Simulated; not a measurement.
# TlAg: from a guess to a relaxed structure

The task: take a trial cell of TlAg to zero force and stress.

Program: an electronic-structure code. Level of theory: DFT PBE, scalar-relativistic, plane waves, PAW. These are calculated values, not measurements.

## Step 1: The starting structure

The structure is cubic, space group Fm-3m (No. 225). Conventional cell: a = 5.898 Å, b = 5.898 Å, c = 5.898 Å, α = 90.00°, β = 90.00°, γ = 90.00°. Around Tl (site symmetry m-3m) lie 6 Ag at 2.95 Å. Ag (site symmetry m-3m) has 6 Tl at 2.95 Å as nearest neighbours.

As a file:

```cif
data_structure
_symmetry_space_group_name_H-M 'P 1'
_symmetry_Int_Tables_number 1
_cell_length_a 4.1709
_cell_length_b 4.1709
_cell_length_c 4.1709
_cell_angle_alpha 60.000
_cell_angle_beta 60.000
_cell_angle_gamma 60.000
_cell_volume 51.31
loop_
_atom_site_label
_atom_site_type_symbol
_atom_site_fract_x
_atom_site_fract_y
_atom_site_fract_z
_atom_site_occupancy
Tl1 Tl 0.00000 0.00000 0.00000 1
Ag1 Ag 0.50000 0.50000 0.50000 1
```

The cell is invented: species swapped into a database cell of ScP (Fm-3m, No. 225), with Tl on the Sc sites and Ag on the P sites. Its size is a rough estimate.

## Step 2: Probe: one point on a coarse mesh

Contents of input.yaml:

```yaml
crystal:
  lattice:
    - [0.0, 2.9492482, 2.9492482]
    - [2.9492482, 0.0, 2.9492482]
    - [2.9492482, 2.9492482, 0.0]
  atoms:
    - { symbol: Tl, position: [0.0, 0.0, 0.0] }
    - { symbol: Ag, position: [0.5, 0.5, 0.5] }
basis:
  ecutwfc: 420
kpoints:
  mp_grid: { grid: [6, 6, 6] }
hamiltonian:
  xc: pbe
scf:
  occupations: { method: gaussian, width: 0.1 }
  lower_state_search: "off"
output:
  forces: true
  stress: true
  eigenvalues: true
```

The run is started by

```sh
> dft run input.yaml --threads 1 --pin off --max-ram 2048MiB --backend cpu --events-out ev --progress --plain --runs-dir out
```

The program printed:

```text
[... 31 lines left out ...]
SCF 1 converged in 6 iterations: F = -19034.226659 eV  dr2 = 2.81e-9
SCF converged after 6 iterations
Free energy (F): -19034.226659 eV
Harris-Foulkes:  -19034.226659 eV  (|F-HF|=1.23e-9)
Internal energy: -19034.219137 eV  (E = F + TS)
E sigma→0 (E₀):  -19034.222898 eV
Entropy (-TS):   -0.007523 eV (-3.761 meV/atom)
Fermi energy:    11.156864 eV
--- Per-component energies (eV) ---
  E_band       = -335.737299
  E_kinetic    = 862.263073
  E_local      = -3843.779467  (includes V_loc(G=0)·N_el)
  E_nonlocal   = 397.143194
  E_hartree    = 1655.916439
  E_xc         = -414.830044
  E_vxc        = -376.083683  (∫ρ·V_xc dr)
  E_paw        = -14067.760262  (= ΣΔE_a)
  E_vpaw       = -687.114109  (= ΣTr[D̂ρ^β])
  E_aug_tail   = 0.000343  (compensation charges beyond the density's cutoff)
  E_ewald      = -3623.172413
  E_smearing   = -0.007523  (= −TS)
  E_closure    = -0.000000  (closes the sum)
  Σ components = -19034.226659   (vs F -19034.226659, Δ=0.00e0)
--- Forces (eV/Å), atoms counted from 1 ---
  atom   1  Tl    -0.00000000     0.00000000    -0.00000000
  atom   2  Ag     0.00000000    -0.00000000    -0.00000000
  max |Σ_I F_I| component: 1.66e-28 eV/Å
--- Stress (GPa, compression-positive) ---
        1.602386       0.000000       0.000000
       -0.000000       1.602386       0.000000
        0.000000       0.000000       1.602386
  P = ⅓ Tr σ = 1.6024 GPa (16.024 kbar)
--- Band table (eV; the first three rows and the last of 16) ---
  k-point 0: bands = ["-80.9069", "-44.3921", "-44.3921", "-44.3921", "-0.4322", "-0.4322", "-0.3303", "-0.3303", "-0.3303", "2.3321", "6.7495", "6.7495", "6.7495", "6.9349", "6.9349", "15.4610", "15.4610", "15.4610", "17.0109", "19.4107"]
  k-point 1: bands = ["-80.9069", "-44.3924", "-44.3921", "-44.3921", "-0.4106", "-0.4106", "-0.3242", "-0.3026", "-0.3026", "2.7060", "6.6898", "6.7232", "6.7232", "6.8282", "6.8282", "12.6948", "15.6409", "15.6409", "18.0798", "19.8276"]
  k-point 2: bands = ["-80.9069", "-44.3929", "-44.3923", "-44.3923", "-0.3764", "-0.3764", "-0.3154", "-0.2354", "-0.2354", "3.7721", "6.4694", "6.4694", "6.4902", "6.8281", "6.8281", "9.6888", "16.1060", "16.1060", "17.3353", "18.7124"]
  k-point 15: bands = ["-80.9069", "-44.3929", "-44.3926", "-44.3926", "-0.4606", "-0.3473", "-0.3393", "-0.2184", "-0.1566", "4.4211", "6.6054", "6.6585", "6.7386", "6.9412", "8.5245", "9.6779", "10.6239", "11.2075", "16.6454", "19.3765"]
```

Run time: 0.9 s. Hardware: 1 thread of Arm Neoverse V2, shared host; peak memory 0.29 GiB.

From the probe: pressure 1.6 GPa, largest force 0.00 eV/Å, gap on this mesh none (metal). The relaxation goes to the converged mesh at once.

## Step 3: Full relaxation

input.yaml: that of step 2 with these lines changed.

```diff
@@ -11,3 +11,3 @@
 kpoints:
-  mp_grid: { grid: [6, 6, 6] }
+  mp_grid: { grid: [16, 16, 16] }
 hamiltonian:
@@ -16,3 +16,2 @@
   occupations: { method: gaussian, width: 0.1 }
-  lower_state_search: "off"
 output:
@@ -21 +20,10 @@
   eigenvalues: true
+  write_density: true
+  write_potential: true
+  elf: true
+  volumetric_format: npy
+relax:
+  adjacent_minimum: "off"
+  f_tol: 0.01
+  max_steps: 80
+  cell: { stress_tol: 0.05 }
```

The run is started by

```sh
> dft run input.yaml --threads 1 --pin off --max-ram 2048MiB --backend cpu --events-out ev --progress --plain --runs-dir out
```

The program printed:

```text
Warning: RAYON_NUM_THREADS=1 ignored (pool sized by the plan → 1); use --threads N
Engine: dft, aarch64-unknown-linux-gnu
Pseudopotentials: kind: paw
Pseudopotential: Tl, paw, valence charge 13, recommended cutoff 420 eV (normal), Tl.paw
Pseudopotential: Ag, paw, valence charge 19, recommended cutoff 420 eV (normal), Ag.paw
Functional definition: PBE
  parameter kappa = 0.804
  parameter beta = 0.06672455060314922
  exchange = pbe_x(kappa = kappa, mu = beta*pi^2/3)
  correlation = pbe_c(beta = beta)
Crystal: 2 atoms, lattice volume = 51.306 Å³
Basis set: ecut = 420 eV, 965 PW (Γ), exchange–correlation on 60×60×60 points (8 copies of the dense FFT grid, shifted against one another)
Bands: 20, of which v1, the nominal top of the filled ones, is band 16 counted from 1 (15 counted from 0)
Symmetry: 48 space group operations
Space group: Fm-3m (ITA 225), of the structure as read, at distance tolerance 3.7e-5 Å
k-points: 145 of 4096
Non-local potential: Tl, projectors of the file, l = 0: 2, l = 1: 2, l = 2: 2, l = 3: 1
Non-local potential: Ag, projectors of the file, l = 0: 3, l = 1: 2, l = 2: 2, l = 3: 1
PAW form: soft (Blöchl's): semilocal exchange-correlation on the pseudo side does not see the compensation charge
PAW one-centre angular grid: Tl, 590 points (default); XC on 64 Gauss nodes
PAW one-centre angular grid: Ag, 590 points (default); XC on 64 Gauss nodes
Initial density: superposition of atomic densities (neutral atoms: chi_scale 0, normalization atom), corrected by the library's trained network
Initial wavefunctions: pseudopotential atomic-orbital guess
Functional: x = pbe(κ = 0.804, μ = 0.2195149727645171), c = pbe(β = 0.06672455060314922)
SCF iter   1: F=—  HF=-19034.251240 eV  |F-HF|=—  |Δ(HF+E_count)|=         —  Δρ=1.16e-3  dr2=1.29e-3  ethr=1.77e-3  ⟨swp⟩=5.7  Hψ=12177  notcnv=0
preconditioner: auto → Kerker (q_TF=auto, 2.522 Å⁻¹)  [metal: Δε(μ)=0.037 eV  Ē_g=11.897 eV  σ=0.100 eV  W_gap=0.20  n_scr=14 (ndim 8)  ℏωp=25.4 eV  f_vac=0.000  D(μ)=0.84/eV (n_scr^D=0)]
SCF iter   2: F=—  HF=-19034.252524 eV  |F-HF|=—  |Δ(HF+E_count)|=   1.28e-3  Δρ=7.67e-4  dr2=4.57e-4  ethr=4.02e-6  ⟨swp⟩=2.4  Hψ=5777  notcnv=0
SCF iter   3: F=—  HF=-19034.252544 eV  |F-HF|=—  |Δ(HF+E_count)|=   1.92e-5  Δρ=3.62e-4  dr2=1.21e-4  ethr=1.43e-6  ⟨swp⟩=2.1  Hψ=5164  notcnv=0
SCF iter   4: F=—  HF=-19034.252543 eV  |F-HF|=—  |Δ(HF+E_count)|=   4.21e-7  Δρ=7.99e-5  dr2=3.27e-6  ethr=3.77e-7  ⟨swp⟩=2.0  Hψ=3719  notcnv=0
SCF iter   5: F=—  HF=-19034.252536 eV  |F-HF|=—  |Δ(HF+E_count)|=   6.79e-6  Δρ=2.74e-5  dr2=5.27e-7  ethr=1.02e-8  ⟨swp⟩=2.0  Hψ=3713  notcnv=0
SCF iter   6: F=-19034.252537 eV  HF=-19034.252537 eV  |F-HF|=6.84e-9  |Δ(HF+E_count)|=   6.53e-7  Δρ=6.70e-6  dr2=2.18e-8  ethr=3.13e-10  ⟨swp⟩=9.4  Hψ=19614  notcnv=0
SCF 1 converged in 6 iterations: F = -19034.252537 eV  dr2 = 2.18e-8
relax step   1: F+E_penalty+E_count = -19034.25253696 eV  Δ(F+E_penalty+E_count) = +0.000e0 eV  max|allowed force component| = 8.171e-29 eV/Å  Δτ_max = 0.0000 Å  P = +1.189 GPa  Ω = 51.306 Å³  (6 SCF iters, dr2 threshold 1.00e-7 eV, accepted)
Crystal: 2 atoms, lattice volume = 52.988 Å³
Basis set: ecut = 420 eV, 1037 PW (Γ), exchange–correlation on 60×60×60 points (8 copies of the dense FFT grid, shifted against one another)
Initial density: handed on by an earlier stage of this run
Initial wavefunctions: those handed on with the density
iter 1 solved again at ethr=1.28e-5 eV; its pass at ethr=3.10e-3 eV (dr2=4.11e-3 eV) is discarded
SCF iter   1: F=—  HF=-19034.259024 eV  |F-HF|=—  |Δ(HF+E_count)|=         —  Δρ=2.42e-3  dr2=4.55e-3  ethr=1.28e-5  ⟨swp⟩=1.0  Hψ=15318  notcnv=0
preconditioner: auto → Kerker (q_TF=auto, 2.508 Å⁻¹)  [metal: Δε(μ)=0.083 eV  Ē_g=11.747 eV  σ=0.100 eV  W_gap=0.44  n_scr=14 (ndim 8)  ℏωp=25.0 eV  f_vac=0.003  D(μ)=0.89/eV (n_scr^D=0)]
SCF iter   2: F=—  HF=-19034.257963 eV  |F-HF|=—  |Δ(HF+E_count)|=   1.06e-3  Δρ=9.06e-4  dr2=5.57e-4  ethr=1.28e-5  ⟨swp⟩=2.0  Hψ=3589  notcnv=0
SCF iter   3: F=—  HF=-19034.257831 eV  |F-HF|=—  |Δ(HF+E_count)|=   1.32e-4  Δρ=4.49e-4  dr2=1.26e-4  ethr=1.74e-6  ⟨swp⟩=1.0  Hψ=2904  notcnv=0
SCF iter   4: F=—  HF=-19034.257802 eV  |F-HF|=—  |Δ(HF+E_count)|=   2.90e-5  Δρ=1.12e-4  dr2=5.35e-6  ethr=3.94e-7  ⟨swp⟩=2.0  Hψ=3768  notcnv=0
SCF iter   5: F=—  HF=-19034.257804 eV  |F-HF|=—  |Δ(HF+E_count)|=   1.43e-6  Δρ=3.77e-5  dr2=9.30e-7  ethr=1.67e-8  ⟨swp⟩=2.0  Hψ=5215  notcnv=0
SCF iter   6: F=-19034.257804 eV  HF=-19034.257804 eV  |F-HF|=2.81e-8  |Δ(HF+E_count)|=   1.03e-7  Δρ=8.88e-6  dr2=5.70e-8  ethr=6.25e-10  ⟨swp⟩=9.0  Hψ=19206  notcnv=0
SCF 2 converged in 6 iterations: F = -19034.257804 eV  dr2 = 5.70e-8
relax step   2: F+E_penalty+E_count = -19034.25780401 eV  Δ(F+E_penalty+E_count) = -5.267e-3 eV  max|allowed force component| = 3.079e-28 eV/Å  Δτ_max = 0.0000 Å  P = -0.040 GPa  Ω = 52.988 Å³  energy of the carried Pulay correction = -5.021e-4 eV  (6 SCF iters, dr2 threshold 2.00e-7 eV, accepted)
Initial wavefunctions: pseudopotential atomic-orbital guess (no wavefunctions were taken with the density)
iter 1 solved again at ethr=9.73e-9 eV; its pass at ethr=3.10e-3 eV (dr2=3.11e-6 eV) is discarded
SCF iter   1: F=—  HF=-19034.258284 eV  |F-HF|=—  |Δ(HF+E_count)|=         —  Δρ=6.97e-5  dr2=4.52e-7  ethr=9.73e-9  ⟨swp⟩=4.1  Hψ=21252  notcnv=0
preconditioner: auto → Kerker (q_TF=auto, 2.508 Å⁻¹)  [metal: Δε(μ)=0.089 eV  Ē_g=11.722 eV  σ=0.100 eV  W_gap=0.47  n_scr=14 (ndim 8)  ℏωp=25.0 eV  f_vac=0.003  D(μ)=0.89/eV (n_scr^D=0)]
SCF iter   2: F=—  HF=-19034.258286 eV  |F-HF|=—  |Δ(HF+E_count)|=   2.46e-6  Δρ=3.55e-5  dr2=1.41e-7  ethr=1.41e-9  ⟨swp⟩=3.0  Hψ=5533  notcnv=0
SCF iter   3: F=—  HF=-19034.258287 eV  |F-HF|=—  |Δ(HF+E_count)|=   9.47e-7  Δρ=8.16e-6  dr2=1.68e-8  ethr=4.39e-10  ⟨swp⟩=2.2  Hψ=4274  notcnv=0
SCF iter   4: F=—  HF=-19034.258287 eV  |F-HF|=—  |Δ(HF+E_count)|=   3.05e-8  Δρ=2.05e-6  dr2=3.64e-9  ethr=5.25e-11  ⟨swp⟩=2.2  Hψ=4222  notcnv=0
SCF iter   5: F=—  HF=-19034.258287 eV  |F-HF|=—  |Δ(HF+E_count)|=   2.59e-9  Δρ=8.33e-7  dr2=4.81e-10  ethr=1.14e-11  ⟨swp⟩=2.2  Hψ=3933  notcnv=0
SCF iter   6: F=—  HF=-19034.258287 eV  |F-HF|=—  |Δ(HF+E_count)|=  4.29e-10  Δρ=1.96e-7  dr2=2.00e-11  ethr=1.00e-12  ⟨swp⟩=4.0  Hψ=13752  notcnv=0
SCF iter   7: F=-19034.258287 eV  HF=-19034.258287 eV  |F-HF|=3.64e-12  |Δ(HF+E_count)|=  3.64e-12  Δρ=2.70e-8  dr2=1.83e-13  ethr=1.00e-12  ⟨swp⟩=5.0  Hψ=11758  notcnv=0
SCF 3 converged in 7 iterations: F = -19034.258287 eV  dr2 = 1.83e-13
relax step   3: F+E_penalty+E_count = -19034.25828722 eV  Δ(F+E_penalty+E_count) = -4.832e-4 eV  max|allowed force component| = 1.750e-28 eV/Å  Δτ_max = 0.0000 Å  P = -0.045 GPa  Ω = 52.988 Å³  stress off target by 4.50e-2 GPa  SCF on the basis re-selected at this cell (its energy is not comparable with the rows above)  (7 SCF iters)
basis re-selected at this cell: Δ(F+E_penalty+E_count) = -4.832e-4 eV, ΔP = -0.005 GPa vs the last step (what re-selecting the basis moved, of the pressure what is left beyond the Pulay correction that the steps carried, after the strain that the cell walked since its last selection, with what the two solves' SCF thresholds leave and, on support functions, any second-order correction that the steps lacked; it is no measure of the basis error at this ecutwfc). This SCF's stress stands 4.50e-2 GPa from its target on what of the cell is left free (relax.cell.stress_tol is 5.00e-2 GPa) and its largest allowed force component is 1.75e-28 eV/Å (relax.f_tol is 1.00e-2 eV/Å): within both
SCF converged after 7 iterations
Free energy (F): -19034.258287 eV
Harris-Foulkes:  -19034.258287 eV  (|F-HF|=3.64e-12)
Internal energy: -19034.253823 eV  (E = F + TS)
E sigma→0 (E₀):  -19034.256055 eV
Entropy (-TS):   -0.004465 eV (-2.232 meV/atom)
Fermi energy:    10.616521 eV
--- Per-component energies (eV) ---
  E_band       = -349.647084
  E_kinetic    = 861.563074
  E_local      = -3907.132728  (includes V_loc(G=0)·N_el)
  E_nonlocal   = 397.327726
  E_hartree    = 1680.682374
  E_xc         = -414.400740
  E_vxc        = -375.484982  (∫ρ·V_xc dr)
  E_paw        = -14067.876350  (= ΣΔE_a)
  E_vpaw       = -687.285266  (= ΣTr[D̂ρ^β])
  E_aug_tail   = 0.000337  (compensation charges beyond the density's cutoff)
  E_ewald      = -3584.417518
  E_smearing   = -0.004465  (= −TS)
  E_closure    = 0.000000  (closes the sum)
  Σ components = -19034.258287   (vs F -19034.258287, Δ=0.00e0)
--- Forces (eV/Å), atoms counted from 1 ---
  atom   1  Tl    -0.00000000    -0.00000000     0.00000000
  atom   2  Ag     0.00000000    -0.00000000     0.00000000
  max |Σ_I F_I| component: 3.57e-28 eV/Å
--- Stress (GPa, compression-positive) ---
       -0.044967       0.000000       0.000000
        0.000000      -0.044967       0.000000
        0.000000       0.000000      -0.044967
  P = ⅓ Tr σ = -0.0450 GPa (-0.450 kbar)
--- Band table (eV; the first three rows and the last of 145) ---
  k-point 0: bands = ["-81.3242", "-44.8106", "-44.8106", "-44.8106", "-0.8825", "-0.8825", "-0.7912", "-0.7912", "-0.7912", "2.0275", "6.3262", "6.3262", "6.3262", "6.4886", "6.4886", "14.8674", "14.8674", "14.8674", "16.1457", "18.9075"]
  k-point 1: bands = ["-81.3242", "-44.8107", "-44.8106", "-44.8106", "-0.8795", "-0.8795", "-0.7902", "-0.7877", "-0.7877", "2.0786", "6.3185", "6.3266", "6.3266", "6.4699", "6.4699", "14.1161", "14.8918", "14.8918", "16.7549", "18.7969"]
  k-point 2: bands = ["-81.3242", "-44.8108", "-44.8106", "-44.8106", "-0.8714", "-0.8714", "-0.7878", "-0.7772", "-0.7772", "2.2313", "6.2957", "6.3219", "6.3219", "6.4229", "6.4229", "12.9281", "14.9634", "14.9634", "17.3393", "18.8604"]
  k-point 144: bands = ["-81.3242", "-44.8112", "-44.8112", "-44.8111", "-0.9044", "-0.7943", "-0.7477", "-0.7477", "-0.6360", "4.1307", "6.1065", "6.2333", "6.2333", "6.5115", "7.9431", "9.9027", "9.9759", "9.9759", "18.2267", "18.2820"]
--- Relaxed structure (2 steps of the walk, 2 accepted, 1 SCFs on fresh bases) ---
  F+E_penalty+E_count = -19034.25828722 eV   max|allowed force component| = 1.750e-28 eV/Å   (the final SCF, on the basis selected at the relaxed cell)
  cell:  # Å, volume = 52.9877 Å³
    - [-3.0574710251135367e-34, 2.981135614087433, 2.981135614087433]
    - [2.981135614087433, 1.0188266012029355e-34, 2.981135614087433]
    - [2.981135614087433, 2.981135614087433, 2.038148813158236e-34]
  atoms:
    - { symbol: Tl, position: [2.040700093064433e-36, -2.2107584341531355e-36, -3.401166821774055e-36] }
    - { symbol: Ag, position: [0.49999999999999994, 0.49999999999999994, 0.49999999999999994] }
```

Wall time 21 s (1 thread of Arm Neoverse V2, shared host); peak memory 0.42 GiB.

The steps of the relaxation:

```
step  energy from step 1 (eV/cell)  largest force component (eV/Å)  pressure (GPa)  volume (Å³)
   1                        0.0000                          0.0000            1.19        51.31
   2                       -0.0053                          0.0000           -0.04        52.99
   3                       -0.0058                          0.0000           -0.04        52.99
```

Step 1 is the start. Step 3 repeats the geometry before it on a plane-wave basis chosen anew for that cell, so its energy need not be comparable with the rows above.

Lengths and angles in the start's conventional setting:

|  | before | after | change |
| --- | --- | --- | --- |
| a (Å) | 5.898 | 5.962 | +1.1 % |
| b (Å) | 5.898 | 5.962 | +1.1 % |
| c (Å) | 5.898 | 5.962 | +1.1 % |
| volume (Å³/atom) | 25.65 | 26.49 | +3.3 % |
| shortest distance (Å) | 2.949 | 2.981 | +1.1 % |
| space group (0.01 Å) | Fm-3m | Fm-3m | same |

The run keeps the 48 symmetry operations of the start, so it could not have lowered the symmetry.

Axes a, b and c in the maps are those of this run's conventional cell (a, b, c = 5.962, 5.962, 5.962 Å).

Density in a lattice plane of the grid's cell (edges 5.96 and 5.96 Å, at 0.000 of the third edge), which holds Tl and Ag.

Ten even steps from '0' (0.06 e/Å³) to '9' (21.17 e/Å³):
```
321000000025752000000012
110000000012221000000001
000000000000000000000000
000000000000000000000000
000000000000000000000000
000000000000000000000000
000000000000000000000000
221000000001110000000012
752000000012321000000025
974100000013431000000147
752000000012321000000025
221000000001110000000012
000000000000000000000000
000000000000000000000000
000000000000000000000000
000000000000000000000000
000000000000000000000000
110000000012221000000001
321000000025752000000012
431000000147974100000013
```
Columns run along the first of these edges and rows up along the second, over one cell in 24 and 20 even steps from the bottom left corner. Atoms in the plane (fractional): Tl at (0.00, 0.00), Tl at (0.50, 0.50), Ag at (0.00, 0.50), Ag at (0.50, 1.00).

ELF in the same plane.

Values, 12 rows by 12 columns:
```
0.12 0.32 0.34 0.20 0.23 0.49 0.62 0.49 0.23 0.20 0.34 0.32
0.37 0.34 0.26 0.15 0.18 0.23 0.28 0.23 0.18 0.15 0.26 0.34
0.21 0.20 0.15 0.11 0.15 0.20 0.21 0.20 0.15 0.11 0.15 0.20
0.28 0.23 0.18 0.15 0.26 0.34 0.37 0.34 0.26 0.15 0.18 0.23
0.62 0.49 0.23 0.20 0.34 0.32 0.12 0.32 0.34 0.20 0.23 0.49
0.88 0.62 0.28 0.21 0.37 0.12 0.06 0.12 0.37 0.21 0.28 0.62
0.62 0.49 0.23 0.20 0.34 0.32 0.12 0.32 0.34 0.20 0.23 0.49
0.28 0.23 0.18 0.15 0.26 0.34 0.37 0.34 0.26 0.15 0.18 0.23
0.21 0.20 0.15 0.11 0.15 0.20 0.21 0.20 0.15 0.11 0.15 0.20
0.37 0.34 0.26 0.15 0.18 0.23 0.28 0.23 0.18 0.15 0.26 0.34
0.12 0.32 0.34 0.20 0.23 0.49 0.62 0.49 0.23 0.20 0.34 0.32
0.06 0.12 0.37 0.21 0.28 0.62 0.88 0.62 0.28 0.21 0.37 0.12
```
Columns run along the first of these edges and rows up along the second, over one cell in 12 and 12 even steps from the bottom left corner. Atoms in the plane (fractional): Tl at (0.00, 0.00), Tl at (0.50, 0.50), Ag at (0.00, 0.50), Ag at (0.50, 1.00).

Both are smooth fields of the valence electrons: close to the nuclei they are not physical.

## Step 4: What came out

| quantity | value |
| --- | --- |
| symmetry at the end (tolerance 0.05 Å) | space group Fm-3m (No. 225) |
| conventional cell | a = 5.962 Å, b = 5.962 Å, c = 5.962 Å, α = 90.00°, β = 90.00°, γ = 90.00° |
| volume | 26.49 Å³/atom |
| energy over the elements | +0.22 eV/atom |
| gap on the mesh | none (metal) |

**Reading.** The space group Fm-3m (No. 225) is kept, and the volume per atom grows by 3.3 % from the first guess. The formation energy is positive, so the separate elements lie lower. No finished test with a distortion of lower symmetry is shown, so the end may be a saddle point. The runs treat Tl without spin-orbit coupling.
